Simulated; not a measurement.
# H2: relaxing the atoms, batch in weak fields and harmonic vibrations

Aim: for H2, 6 runs in a chain (relaxing the atoms, batch in weak fields and harmonic vibrations).

Program: an electronic-structure code. Level of theory: DFT wB97X-V, Gaussian basis cc-pV(T+d)Z, and further levels as typed in the inputs. These are calculated values, not measurements.

### 1 The structure to begin with

Bond lengths: H1–H2 0.740 Å.

Coordinates:

```xyz
2

H     0.0000    0.0000    0.0000
H     0.0000    0.0000    0.7400
```

### 2 Relaxing the atoms: H2

The input, input.yaml:

```yaml
relax:
  f_tol: 0.001
  max_steps: 200
crystal:
  periodic: [false, false, false]
  atoms:
    - { symbol: H, position_ang: [0.0, 0.0, 0.0] }
    - { symbol: H, position_ang: [0.0, 0.0, 0.74] }
basis:
  gaussian: { orbitals: "cc-pV(T+d)Z.json" }
hamiltonian:
  xc: { name: wB97X-V }
```

The run is started by

```console
> dft run input.yaml --threads 1 --pin off --max-ram 3072MiB --backend cpu --events-out ev --progress --plain --runs-dir out
```

Standard output:

```text
Warning: RAYON_NUM_THREADS=1 ignored (pool sized by the plan → 1); use --threads N
The last accepted step is kept in <dir> (removed where the run ends without a failure and the disk answers)
Engine: dft, x86_64-unknown-linux-gnu
Functional definition: wB97X-V
  parameter omega = 0.3/bohr
  parameter cx = 0.167
  parameter cx1 = 0.603
  parameter cx2 = 1.194
  parameter css0 = 0.556
  parameter css1 = -0.257
  parameter cos0 = 1.219
  parameter cos1 = -1.850
  parameter b = 6.0
  parameter c = 0.01
  exchange = spin_sum(e_x_unif_sr(omega)*poly(b97_u_x, 1 - cx, cx1, cx2)) + cx*exact_x_sr(omega) + exact_x_lr(omega)
  correlation = spin_sum(e_c_pw_same_spin*poly(b97_u_same, css0, css1))
      + integral(e_c_pw_opposite_spin*poly(b97_u_opposite, cos0, cos1)) + vv10(b, c)
120 factors; their error is unknown
42 factors; integrals over basis functions are off by at most 3.0e-5 eV
mean field evaluation 1: about -31.8949 eV, gradient 2.3e0 eV
mean field evaluation 2: about -31.9089 eV, gradient 3.9e-1 eV
mean field evaluation 4: about -31.9083 eV, gradient 1.1e-1 eV
mean field evaluation 8: about -31.9084 eV, gradient 2.4e-5 eV
mean field -31.90835777 eV, -1.1726105197 hartree, gradient 2.4e-5 eV, S^2 0.000000; 0 other end points of the search recorded, 0 dependent functions left out
the calculation of the forces begins
reference -31.90835676 eV, -1.1726104828 hartree; 1, 1 occupied and 27, 27 virtual orbitals, 120 factors
relax step   1: F+E_penalty+E_count = -31.90835777 eV  Δ(F+E_penalty+E_count) = +0.000e0 eV  max|allowed force component| = 1.330e-1 eV/Å  Δτ_max = 0.0000 Å  (17 SCF iters, accepted)
these checks for a lower state are left out or cut short: starts, cluster_reference, orbital_swaps, neighbouring_geometries, increment
120 factors; their error is unknown
42 factors; integrals over basis functions are off by at most 3.0e-5 eV
mean field evaluation 16: about -31.9086 eV, gradient 3.2e-6 eV
mean field -31.90859635 eV, -1.1726192876 hartree, gradient 3.2e-6 eV, S^2 0.000000; 0 other end points of the search recorded, 0 dependent functions left out
the calculation of the forces begins
reference -31.90859535 eV, -1.1726192507 hartree; 1, 1 occupied and 27, 27 virtual orbitals, 120 factors
relax step   2: F+E_penalty+E_count = -31.90859635 eV  Δ(F+E_penalty+E_count) = -2.386e-4 eV  max|allowed force component| = 4.893e-3 eV/Å  Δτ_max = 0.0017 Å  (15 SCF iters, accepted)
these checks for a lower state are left out or cut short: starts, cluster_reference, orbital_swaps, neighbouring_geometries, increment
120 factors; their error is unknown
42 factors; integrals over basis functions are off by at most 3.0e-5 eV
mean field -31.90859668 eV, -1.1726192996 hartree, gradient 2.5e-5 eV, S^2 0.000000; 0 other end points of the search recorded, 0 dependent functions left out
the calculation of the forces begins
reference -31.90859568 eV, -1.1726192627 hartree; 1, 1 occupied and 27, 27 virtual orbitals, 120 factors
relax step   3: F+E_penalty+E_count = -31.90859668 eV  Δ(F+E_penalty+E_count) = -3.280e-7 eV  max|allowed force component| = 1.088e-5 eV/Å  Δτ_max = 0.0001 Å  (11 SCF iters, accepted)
120 factors; their error is unknown
42 factors; integrals over basis functions are off by at most 3.0e-5 eV
mean field evaluation 32: about -31.9086 eV, gradient 1.5e-3 eV
mean field -31.90859668 eV, -1.1726192996 hartree, gradient 2.2e-5 eV, S^2 0.000000; 1 other end points of the search recorded, 0 dependent functions left out
the calculation of the forces begins
reference -31.90859568 eV, -1.1726192627 hartree; 1, 1 occupied and 27, 27 virtual orbitals, 120 factors
Total energy: -31.90859568 eV, -1.1726192627 hartree
Atom 0 at    -0.000000     0.000000    -0.001803 Å, force    -0.000000     0.000000    -0.000011 eV/Å
Atom 1 at     0.000000    -0.000000     0.741803 Å, force     0.000000    -0.000000     0.000011 eV/Å
Dipole moment:     0.000000    -0.000000     0.000000 e Å
```

Run time: 0.9 s. Hardware: 1 thread of Intel Xeon Platinum 8375C at 2.90GHz (Ice Lake), shared host; peak memory 0.089 GiB.

The steps of the relaxation:

| step | energy from step 1 (eV) | largest force component (eV/Å) |
| --- | --- | --- |
| 1 | 0.0000 | 0.1330 |
| 2 | -0.0002 | 0.0049 |
| 3 | -0.0002 | 0.0000 |

Step 1 is the start.

Before: Bond lengths: H1–H2 0.740 Å.

After: Bond lengths: H1–H2 0.744 Å.

### 3 Batch in weak fields

It takes final geometries of earlier steps.

The input, input.yaml:

```yaml
hamiltonian:
  xc: { name: wB97X-V }
batch:
  members: [f0p.yaml, f0m.yaml, f1p.yaml, f1m.yaml, f2p.yaml, f2m.yaml]
output:
  forces: true
scf:
  lower_state_search: "off"
# f0m.yaml, one of 6 members:
crystal:
  periodic: [false, false, false]
  atoms:
    - { symbol: H, position_ang: [0.0, 0.0, -0.00180261] }
    - { symbol: H, position_ang: [0.0, 0.0, 0.74180261] }
basis:
  gaussian:
    orbitals: "cc-pV(T+d)Z.json"
    point_charges:
      - { charge: 2.500062, position_ang: [60.0, 0.0, 0.37] }
      - { charge: -2.500062, position_ang: [-60.0, 0.0, 0.37] }
```

Standard output:

```text
Warning: RAYON_NUM_THREADS=1 ignored (pool sized by the plan → 1); use --threads N
Engine: dft, x86_64-unknown-linux-gnu
Functional definition: wB97X-V
  parameter omega = 0.3/bohr
  parameter cx = 0.167
  parameter cx1 = 0.603
  parameter cx2 = 1.194
  parameter css0 = 0.556
  parameter css1 = -0.257
  parameter cos0 = 1.219
  parameter cos1 = -1.850
  parameter b = 6.0
  parameter c = 0.01
  exchange = spin_sum(e_x_unif_sr(omega)*poly(b97_u_x, 1 - cx, cx1, cx2)) + cx*exact_x_sr(omega) + exact_x_lr(omega)
  correlation = spin_sum(e_c_pw_same_spin*poly(b97_u_same, css0, css1))
      + integral(e_c_pw_opposite_spin*poly(b97_u_opposite, cos0, cos1)) + vv10(b, c)
  parameter omega = 0.3/bohr
  parameter cx = 0.167
  parameter cx1 = 0.603
  parameter cx2 = 1.194
  parameter css0 = 0.556
  parameter css1 = -0.257
  parameter cos0 = 1.219
  parameter cos1 = -1.850
  parameter b = 6.0
  parameter c = 0.01
  exchange = spin_sum(e_x_unif_sr(omega)*poly(b97_u_x, 1 - cx, cx1, cx2)) + cx*exact_x_sr(omega) + exact_x_lr(omega)
  correlation = spin_sum(e_c_pw_same_spin*poly(b97_u_same, css0, css1))
      + integral(e_c_pw_opposite_spin*poly(b97_u_opposite, cos0, cos1)) + vv10(b, c)
  parameter omega = 0.3/bohr
  parameter cx = 0.167
  parameter cx1 = 0.603
  parameter cx2 = 1.194
  parameter css0 = 0.556
  parameter css1 = -0.257
  parameter cos0 = 1.219
  parameter cos1 = -1.850
  parameter b = 6.0
  parameter c = 0.01
  exchange = spin_sum(e_x_unif_sr(omega)*poly(b97_u_x, 1 - cx, cx1, cx2)) + cx*exact_x_sr(omega) + exact_x_lr(omega)
  correlation = spin_sum(e_c_pw_same_spin*poly(b97_u_same, css0, css1))
      + integral(e_c_pw_opposite_spin*poly(b97_u_opposite, cos0, cos1)) + vv10(b, c)
  parameter omega = 0.3/bohr
  parameter cx = 0.167
  parameter cx1 = 0.603
  parameter cx2 = 1.194
  parameter css0 = 0.556
  parameter css1 = -0.257
  parameter cos0 = 1.219
  parameter cos1 = -1.850
  parameter b = 6.0
  parameter c = 0.01
  exchange = spin_sum(e_x_unif_sr(omega)*poly(b97_u_x, 1 - cx, cx1, cx2)) + cx*exact_x_sr(omega) + exact_x_lr(omega)
  correlation = spin_sum(e_c_pw_same_spin*poly(b97_u_same, css0, css1))
      + integral(e_c_pw_opposite_spin*poly(b97_u_opposite, cos0, cos1)) + vv10(b, c)
  parameter omega = 0.3/bohr
  parameter cx = 0.167
  parameter cx1 = 0.603
  parameter cx2 = 1.194
  parameter css0 = 0.556
  parameter css1 = -0.257
  parameter cos0 = 1.219
  parameter cos1 = -1.850
  parameter b = 6.0
  parameter c = 0.01
  exchange = spin_sum(e_x_unif_sr(omega)*poly(b97_u_x, 1 - cx, cx1, cx2)) + cx*exact_x_sr(omega) + exact_x_lr(omega)
  correlation = spin_sum(e_c_pw_same_spin*poly(b97_u_same, css0, css1))
      + integral(e_c_pw_opposite_spin*poly(b97_u_opposite, cos0, cos1)) + vv10(b, c)
  parameter omega = 0.3/bohr
  parameter cx = 0.167
  parameter cx1 = 0.603
  parameter cx2 = 1.194
  parameter css0 = 0.556
  parameter css1 = -0.257
  parameter cos0 = 1.219
  parameter cos1 = -1.850
  parameter b = 6.0
  parameter c = 0.01
  exchange = spin_sum(e_x_unif_sr(omega)*poly(b97_u_x, 1 - cx, cx1, cx2)) + cx*exact_x_sr(omega) + exact_x_lr(omega)
  correlation = spin_sum(e_c_pw_same_spin*poly(b97_u_same, css0, css1))
      + integral(e_c_pw_opposite_spin*poly(b97_u_opposite, cos0, cos1)) + vv10(b, c)
Member 0: Total energy: -31.90860116 eV, -1.1726194641 hartree
Member 0: Atom 0 at     0.000000     0.000000    -0.001803 Å, force    -0.000001     0.000000    -0.000015 eV/Å
Member 0: Atom 1 at     0.000000     0.000000     0.741803 Å, force    -0.000001    -0.000000     0.000015 eV/Å
Member 0: Dipole moment:     0.000548    -0.000000     0.000000 e Å
Member 0: Checks for a lower state left out: stability, starts, cluster_reference, orbital_swaps, neighbouring_geometries, increment
Member 1: Total energy: -31.90860116 eV, -1.1726194641 hartree
Member 1: Atom 0 at     0.000000     0.000000    -0.001803 Å, force     0.000001     0.000000    -0.000015 eV/Å
Member 1: Atom 1 at     0.000000     0.000000     0.741803 Å, force     0.000001    -0.000000     0.000015 eV/Å
Member 1: Dipole moment:    -0.000548    -0.000000     0.000000 e Å
Member 1: Checks for a lower state left out: stability, starts, cluster_reference, orbital_swaps, neighbouring_geometries, increment
Member 2: Total energy: -31.90860116 eV, -1.1726194641 hartree
Member 2: Atom 0 at     0.000000     0.000000    -0.001803 Å, force    -0.000000    -0.000001    -0.000015 eV/Å
Member 2: Atom 1 at     0.000000     0.000000     0.741803 Å, force     0.000000    -0.000001     0.000015 eV/Å
Member 2: Dipole moment:    -0.000000     0.000548     0.000000 e Å
Member 2: Checks for a lower state left out: stability, starts, cluster_reference, orbital_swaps, neighbouring_geometries, increment
Member 3: Total energy: -31.90860116 eV, -1.1726194641 hartree
Member 3: Atom 0 at     0.000000     0.000000    -0.001803 Å, force    -0.000000     0.000001    -0.000015 eV/Å
Member 3: Atom 1 at     0.000000     0.000000     0.741803 Å, force     0.000000     0.000001     0.000015 eV/Å
Member 3: Dipole moment:    -0.000000    -0.000548     0.000000 e Å
Member 3: Checks for a lower state left out: stability, starts, cluster_reference, orbital_swaps, neighbouring_geometries, increment
Member 4: Total energy: -31.90860972 eV, -1.1726197789 hartree
Member 4: Atom 0 at     0.000000     0.000000    -0.001803 Å, force     0.000000     0.000000    -0.000036 eV/Å
Member 4: Atom 1 at     0.000000     0.000000     0.741803 Å, force     0.000000    -0.000000     0.000039 eV/Å
Member 4: Dipole moment:    -0.000000    -0.000000     0.001405 e Å
Member 4: Checks for a lower state left out: stability, starts, cluster_reference, orbital_swaps, neighbouring_geometries, increment
Member 5: Total energy: -31.90860972 eV, -1.1726197789 hartree
Member 5: Atom 0 at     0.000000     0.000000    -0.001803 Å, force     0.000000     0.000000    -0.000039 eV/Å
Member 5: Atom 1 at     0.000000     0.000000     0.741803 Å, force     0.000000    -0.000000     0.000036 eV/Å
Member 5: Dipole moment:    -0.000000    -0.000000    -0.001405 e Å
Member 5: Checks for a lower state left out: stability, starts, cluster_reference, orbital_swaps, neighbouring_geometries, increment
```

Run time: 1 s. Hardware: 1 thread of Intel Xeon Platinum 8375C at 2.90GHz (Ice Lake), shared host; peak memory 0.078 GiB.

### 4 Harmonic vibrations


The input, input.yaml:

```yaml
crystal:
  periodic: [false, false, false]
  atoms:
    - { symbol: H, position_ang: [0.0, 0.0, -0.00180261] }
    - { symbol: H, position_ang: [0.0, 0.0, 0.74180261] }
basis:
  gaussian: { orbitals: "cc-pV(T+d)Z.json" }
hamiltonian:
  xc: { name: wB97X-V }
phonons: {}
```

The run is started by

```console
> dft run input.yaml --threads 1 --pin off --max-ram 3072MiB --backend cpu --events-out ev --progress --plain --runs-dir out
```

Standard output:

```text
Warning: RAYON_NUM_THREADS=1 ignored (pool sized by the plan → 1); use --threads N
Engine: dft, x86_64-unknown-linux-gnu
Functional definition: wB97X-V
  parameter omega = 0.3/bohr
  parameter cx = 0.167
  parameter cx1 = 0.603
  parameter cx2 = 1.194
  parameter css0 = 0.556
  parameter css1 = -0.257
  parameter cos0 = 1.219
  parameter cos1 = -1.850
  parameter b = 6.0
  parameter c = 0.01
  exchange = spin_sum(e_x_unif_sr(omega)*poly(b97_u_x, 1 - cx, cx1, cx2)) + cx*exact_x_sr(omega) + exact_x_lr(omega)
  correlation = spin_sum(e_c_pw_same_spin*poly(b97_u_same, css0, css1))
      + integral(e_c_pw_opposite_spin*poly(b97_u_opposite, cos0, cos1)) + vv10(b, c)
120 factors; their error is unknown
42 factors; integrals over basis functions are off by at most 3.0e-5 eV
mean field evaluation 1: about -31.8951 eV, gradient 2.2e0 eV
mean field evaluation 2: about -31.9091 eV, gradient 3.9e-1 eV
mean field evaluation 4: about -31.9086 eV, gradient 1.1e-1 eV
mean field evaluation 8: about -31.9086 eV, gradient 2.7e-5 eV
mean field -31.90859668 eV, -1.1726192996 hartree, gradient 2.7e-5 eV, S^2 0.000000; 0 other end points of the search recorded, 0 dependent functions left out
the calculation of the forces begins
reference -31.90859568 eV, -1.1726192627 hartree; 1, 1 occupied and 27, 27 virtual orbitals, 120 factors
these checks for a lower state are left out or cut short: stability, starts, cluster_reference, orbital_swaps, neighbouring_geometries, increment
120 factors; their error is unknown
42 factors; integrals over basis functions are off by at most 3.0e-5 eV
mean field evaluation 16: about -31.9086 eV, gradient 3.4e-7 eV
mean field -31.90859668 eV, -1.1726192996 hartree, gradient 3.4e-7 eV, S^2 0.000000; 0 other end points of the search recorded, 0 dependent functions left out
the calculation of the forces begins
reference -31.90859568 eV, -1.1726192627 hartree; 1, 1 occupied and 27, 27 virtual orbitals, 120 factors
these checks for a lower state are left out or cut short: stability, starts, cluster_reference, orbital_swaps, neighbouring_geometries, increment
120 factors; their error is unknown
42 factors; integrals over basis functions are off by at most 3.0e-5 eV
mean field -31.90859668 eV, -1.1726192996 hartree, gradient 3.4e-7 eV, S^2 0.000000; 0 other end points of the search recorded, 0 dependent functions left out
the calculation of the forces begins
reference -31.90859568 eV, -1.1726192627 hartree; 1, 1 occupied and 27, 27 virtual orbitals, 120 factors
these checks for a lower state are left out or cut short: stability, starts, cluster_reference, orbital_swaps, neighbouring_geometries, increment
120 factors; their error is unknown
42 factors; integrals over basis functions are off by at most 3.0e-5 eV
mean field -31.90859668 eV, -1.1726192996 hartree, gradient 3.4e-7 eV, S^2 0.000000; 0 other end points of the search recorded, 0 dependent functions left out
the calculation of the forces begins
reference -31.90859568 eV, -1.1726192627 hartree; 1, 1 occupied and 27, 27 virtual orbitals, 120 factors
these checks for a lower state are left out or cut short: stability, starts, cluster_reference, orbital_swaps, neighbouring_geometries, increment
120 factors; their error is unknown
42 factors; integrals over basis functions are off by at most 3.0e-5 eV
mean field -31.90859668 eV, -1.1726192996 hartree, gradient 3.4e-7 eV, S^2 0.000000; 0 other end points of the search recorded, 0 dependent functions left out
the calculation of the forces begins
reference -31.90859568 eV, -1.1726192627 hartree; 1, 1 occupied and 27, 27 virtual orbitals, 120 factors
these checks for a lower state are left out or cut short: stability, starts, cluster_reference, orbital_swaps, neighbouring_geometries, increment
120 factors; their error is unknown
42 factors; integrals over basis functions are off by at most 3.0e-5 eV
mean field evaluation 32: about -31.9096 eV, gradient 1.4e-1 eV
mean field -31.90848206 eV, -1.1726150873 hartree, gradient 2.6e-7 eV, S^2 0.000000; 0 other end points of the search recorded, 0 dependent functions left out
the calculation of the forces begins
reference -31.90848105 eV, -1.1726150504 hartree; 1, 1 occupied and 27, 27 virtual orbitals, 120 factors
these checks for a lower state are left out or cut short: stability, starts, cluster_reference, orbital_swaps, neighbouring_geometries, increment
120 factors; their error is unknown
42 factors; integrals over basis functions are off by at most 3.0e-5 eV
mean field -31.90848331 eV, -1.1726151333 hartree, gradient 2.5e-6 eV, S^2 0.000000; 0 other end points of the search recorded, 0 dependent functions left out
the calculation of the forces begins
reference -31.90848231 eV, -1.1726150964 hartree; 1, 1 occupied and 27, 27 virtual orbitals, 120 factors
Total energy: -31.90859568 eV, -1.1726192627 hartree
Atom 0 at     0.000000     0.000000    -0.001803 Å, force     0.000000     0.000000    -0.000013 eV/Å
Atom 1 at     0.000000     0.000000     0.741803 Å, force     0.000000    -0.000000     0.000013 eV/Å
Dipole moment:     0.000000    -0.000000     0.000000 e Å
Vibrations: 4436.52 cm⁻¹, zero-point energy 0.275029 eV
```

Run time: 1 s. Hardware: 1 thread of Intel Xeon Platinum 8375C at 2.90GHz (Ice Lake), shared host; peak memory 0.089 GiB.

Harmonic frequencies from the force constants, with rigid motions projected out (i: imaginary):

```csv
mode,cm⁻¹,IR (km/mol)
1,4437,0.0
```

### 5 Relaxing the atoms: B2PLYP, Gaussian basis cc-pV(T+d)Z

The input, input.yaml:

```yaml
relax:
  f_tol: 0.001
  max_steps: 200
crystal:
  periodic: [false, false, false]
  atoms:
    - { symbol: H, position_ang: [0.0, 0.0, 0.0] }
    - { symbol: H, position_ang: [0.0, 0.0, 0.74] }
basis:
  gaussian: { orbitals: "cc-pV(T+d)Z.json" }
hamiltonian:
  xc: { name: B2PLYP }
```

The run is started by

```console
> dft run input.yaml --threads 1 --pin off --max-ram 3072MiB --backend cpu --events-out ev --progress --plain --runs-dir out
```

Standard output:

```text
Warning: RAYON_NUM_THREADS=1 ignored (pool sized by the plan → 1); use --threads N
The last accepted step is kept in <dir> (removed where the run ends without a failure and the disk answers)
Engine: dft, x86_64-unknown-linux-gnu
Functional definition: B2PLYP
  parameter a = 0.53
  parameter c = 0.27
  exchange = (1 - a)*b88_x + a*exact_x
  correlation = (1 - c)*lyp_c + c*(mp2_os + mp2_ss)
167 factors; integrals over basis functions are off by at most 2.3e-4 eV
mean field evaluation 1: about -31.5458 eV, gradient 2.6e0 eV
mean field evaluation 2: about -31.5453 eV, gradient 2.6e0 eV
mean field evaluation 4: about -31.5595 eV, gradient 1.4e-2 eV
mean field evaluation 8: about -31.5595 eV, gradient 1.3e-7 eV
mean field -31.55948402 eV, -1.1597896460 hartree, gradient 1.7e-7 eV, S^2 0.000000; 0 other end points of the search recorded, 0 dependent functions left out
reference -31.55957349 eV, -1.1597929339 hartree; 1, 1 occupied and 27, 27 virtual orbitals, 167 factors
second order -1.02211892 eV of doubles, -0.00000000 eV of singles
the calculation of the forces begins
relax step   1: F+E_penalty+E_count = -31.83545613 eV  Δ(F+E_penalty+E_count) = +0.000e0 eV  max|allowed force component| = 2.785e-3 eV/Å  Δτ_max = 0.0000 Å  (24 SCF iters, accepted)
these checks for a lower state are left out or cut short: starts, cluster_reference, orbital_swaps, neighbouring_geometries, increment
167 factors; integrals over basis functions are off by at most 2.3e-4 eV
mean field evaluation 16: about -31.5595 eV, gradient 2.5e-7 eV
mean field -31.55948901 eV, -1.1597898295 hartree, gradient 2.5e-7 eV, S^2 0.000000; 0 other end points of the search recorded, 0 dependent functions left out
reference -31.55957848 eV, -1.1597931173 hartree; 1, 1 occupied and 27, 27 virtual orbitals, 167 factors
second order -1.02210082 eV of doubles, -0.00000000 eV of singles
the calculation of the forces begins
relax step   2: F+E_penalty+E_count = -31.83545624 eV  Δ(F+E_penalty+E_count) = -1.046e-7 eV  max|allowed force component| = 9.739e-5 eV/Å  Δτ_max = 0.0000 Å  (18 SCF iters, accepted)
167 factors; integrals over basis functions are off by at most 2.3e-4 eV
mean field -31.55948901 eV, -1.1597898295 hartree, gradient 2.5e-7 eV, S^2 0.000000; 1 other end points of the search recorded, 0 dependent functions left out
reference -31.55957848 eV, -1.1597931173 hartree; 1, 1 occupied and 27, 27 virtual orbitals, 167 factors
second order -1.02210082 eV of doubles, -0.00000000 eV of singles
the calculation of the forces begins
mean field evaluation 32: about -31.5595 eV, gradient 2.5e-7 eV
Total energy: -31.83554570 eV, -1.1699347256 hartree
Atom 0 at     0.000000    -0.000000     0.000036 Å, force     0.000000    -0.000000     0.000097 eV/Å
Atom 1 at    -0.000000     0.000000     0.739964 Å, force    -0.000000     0.000000    -0.000097 eV/Å
Dipole moment:    -0.000000    -0.000000     0.000000 e Å
```

Run time: 0.5 s. Hardware: 1 thread of Intel Xeon Platinum 8375C at 2.90GHz (Ice Lake), shared host; peak memory 0.086 GiB.

Step by step:

```
step  E - E(step 1) (eV)  largest force component (eV/Å)
   1              0.0000                          0.0028
   2              0.0000                          0.0001
```

Step 1 is the start.

Before: Bond lengths: H1–H2 0.740 Å.

After: Bond lengths: H1–H2 0.740 Å.

(Continued in part 2 of 2.)
